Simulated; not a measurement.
**C2H5AlBrCl: comparison of dispersion corrections**

A script is to give a comparison of dispersion corrections; the system is C2H5AlBrCl.

Computed with the Python package of the program. The levels of theory stand in the script.

## Step 1: The structure

Bond lengths: Al1–C2 2.018 Å, C2–C3 1.511 Å, C3–Cl4 1.744 Å, C3–Br5 1.947 Å, Al1–H6 1.641 Å, Al1–H7 1.547 Å, C2–H8 1.143 Å, C2–H9 1.082 Å, C3–H10 1.160 Å. Angles (14 of 15 angles, heavy atoms first): Al1–C2–C3 111.8°, C2–C3–Cl4 114.4°, C2–C3–Br5 111.1°, Cl4–C3–Br5 108.3°, Al1–C2–H8 107.3°, Al1–C2–H9 108.6°, C3–C2–H8 108.3°, C3–C2–H9 111.0°, C2–Al1–H6 115.1°, C2–Al1–H7 119.7°, C2–C3–H10 108.8°, Cl4–C3–H10 106.1°, Br5–C3–H10 107.8°, H8–C2–H9 109.8°.

No structure file is read: the coordinates are typed or built in the script.

## Step 2: The script

disp_c2h5albrcl.py reads:

```python
# -*- coding: utf-8 -*-
import warnings

import dft as az


def main():
    warnings.simplefilter("ignore", az.DeckWarning)

    molecule = (
        az.Crystal.molecule()
        .atom("Al", [-0.6303, 0.2746, 1.6462])
        .atom("C", [-0.4336, 0.4443, -0.3548])
        .atom("C", [0.5765, -0.5368, -0.9039])
        .atom("Cl", [0.0841, -2.207, -0.8067])
        .atom("Br", [1.0088, -0.1337, -2.7589])
        .atom("H", [-0.6135, 1.6938, 2.4694])
        .atom("H", [0.0007, -0.9334, 2.379])
        .atom("H", [-0.06, 1.503, -0.5714])
        .atom("H", [-1.404, 0.298, -0.8109])
        .atom("H", [1.5542, -0.454, -0.2849])
    )

    calculation = molecule.calculation().basis(gaussian="def2-SVP")
    for name in ["b3lyp", "revpbe"]:
        for correction in ("d3bj", "d4"):
            data = calculation.functional(name, dispersion=correction).run(threads=1, backend="cpu").report
            print(f"{name:8s} {correction:5s} total {data['free_energy_ev']:.5f} eV, of which dispersion {1000 * data['dispersion']['energy']['ev']:.2f} meV")


if __name__ == "__main__":
    main()
```

## Step 3: The input behind the calls

The package turns the script's settings into the engine's input (first run):

```yaml
crystal:
  periodic: [false, false, false]
  atoms:
    - { symbol: Al, position_ang: [-0.6303, 0.2746, 1.6462] }
    - { symbol: C, position_ang: [-0.4336, 0.4443, -0.3548] }
    - { symbol: C, position_ang: [0.5765, -0.5368, -0.9039] }
    - { symbol: Cl, position_ang: [0.0841, -2.207, -0.8067] }
    - { symbol: Br, position_ang: [1.0088, -0.1337, -2.7589] }
    - { symbol: H, position_ang: [-0.6135, 1.6938, 2.4694] }
    - { symbol: H, position_ang: [0.0007, -0.9334, 2.379] }
    - { symbol: H, position_ang: [-0.06, 1.503, -0.5714] }
    - { symbol: H, position_ang: [-1.404, 0.298, -0.8109] }
    - { symbol: H, position_ang: [1.5542, -0.454, -0.2849] }
basis:
  gaussian:
    orbitals: def2-SVP
hamiltonian:
  xc: b3lyp
  dispersion: d3bj
```

## Step 4: Running it

The run is started by

```bash
$ python disp_c2h5albrcl.py
```

Log:

```text
b3lyp    d3bj  total -91306.68305 eV, of which dispersion -519.47 meV
b3lyp    d4    total -91306.62129 eV, of which dispersion -457.70 meV
revpbe   d3bj  total -91294.68514 eV, of which dispersion -677.43 meV
revpbe   d4    total -91294.79774 eV, of which dispersion -790.02 meV
```

It took 26 s on 1 thread of Arm Neoverse V1, shared host; peak memory 0.35 GiB.

## Step 5: Inputs of later runs

The engine's inputs for the other runs:

Run 2, against run 1:

```diff
@@ -19 +19 @@
-  dispersion: d3bj
+  dispersion: d4
```

Run 3, against run 1:

```diff
@@ -18 +18 @@
-  xc: b3lyp
+  xc: revpbe
```

Run 4, against run 1:

```diff
@@ -18,2 +18,2 @@
-  xc: b3lyp
-  dispersion: d3bj
+  xc: revpbe
+  dispersion: d4
```

## Step 6: The runs side by side

One row for each of the 4 runs:

| run | functional | dispersion | energy (eV) | SCF cycles | CPU time (s) |
| --- | --- | --- | --- | --- | --- |
| 1 | b3lyp | d3bj | -91306.6831 | 17 | 7.5 |
| 2 | b3lyp | d4 | -91306.6213 | 17 | 7.3 |
| 3 | revpbe | d3bj | -91294.6851 | 18 | 5.2 |
| 4 | revpbe | d4 | -91294.7977 | 18 | 5.1 |

Totals hang on method, basis and potentials, so only like runs compare.

## Step 7: What came out

| quantity | value |
| --- | --- |
| dispersion energy | -790.02 to -457.7 meV |
| runs compared | 4 |

**Reading.** The dispersion term depends on the functional it is damped for, so it isn't a property of the molecule alone. All 4 runs converged, in 17 to 18 cycles. What to keep in mind:
- The geometry is a force-field or estimated start, not a minimum of this method, and the basis set is short of its limit. D4 holds the three-body term, and d3bj doesn't.
- b3lyp holds the VWN-RPA fit, as in Gaussian; the form of ORCA and Turbomole is b3lyp5.
